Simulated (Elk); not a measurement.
# CsLiCr2Te2S3: equation of state with PBE

Crystal: CsLiCr2Te2S3.

```
Cs Li Cr Te S
1.0
     3.31929    1.91639    6.87982
    -3.31929    1.91639    6.87982
     0.00000   -3.83279    6.87982
Cs Li Cr Te S
1 1 2 2 3
Direct
  0.00000 0.00000 0.00000
  0.50000 0.50000 0.50000
  0.79848 0.79848 0.79848
  0.20152 0.20152 0.20152
  0.67990 0.67990 0.67990
  0.32010 0.32010 0.32010
  0.13626 0.86374 0.50000
  0.50000 0.13626 0.86374
  0.86374 0.50000 0.13626
```

The cell was built by a generator and needn't be a form met in nature.

```
Program                    : Elk 11.2.3 (patched build)
Task                       : equation of state
Functional                 : PBE
Potentials or basis        : APW+lo
rgkmax                     : 7
k mesh                     : 2 × 2 × 2
Occupations                : fermi-dirac, width 0.05 eV
Spin                       : collinear spin, ferromagnetic start
Seed fields in the spheres : [0.0, 0.0, 3.0, 3.0, 0.0, 0.0, 0.0, 0.0, 0.0] a.u.
```

The equilibrium volume is 29.15 Å³/atom (rough: see the caveat) and the bulk modulus at fixed shape and positions is 47 GPa (rough).

Energy against volume, from the lowest point:
| volume (Å³/atom) | energy (meV/atom) |
| --- | --- |
| 27.425 | 18.21 |
| 28.008 | 9.35 |
| 28.592 | 2.19 |
| 29.175 | 0.00 |
| 29.759 | 3.18 |
| 30.342 | 7.86 |
| 30.926 | 14.21 |

All runs of the series together: 94 min on 8 threads of Arm Neoverse N1, with other jobs on the host.

Caveat: the k mesh is coarse (spacing up to 0.57 Å⁻¹), so the values aren't converged; the basis is too light for moduli; the points scatter about the fit; no other magnetic states were tried; the fit is doubtful: noisy points or a state that changes with volume; the basis is light, so values aren't converged; the cell was scaled at fixed shape and fractional positions, which overstates the stiffness of a crystal with free parameters, most of all of layers and chains. Spin-orbit coupling is left out, which matters for the levels of Cs, Te.
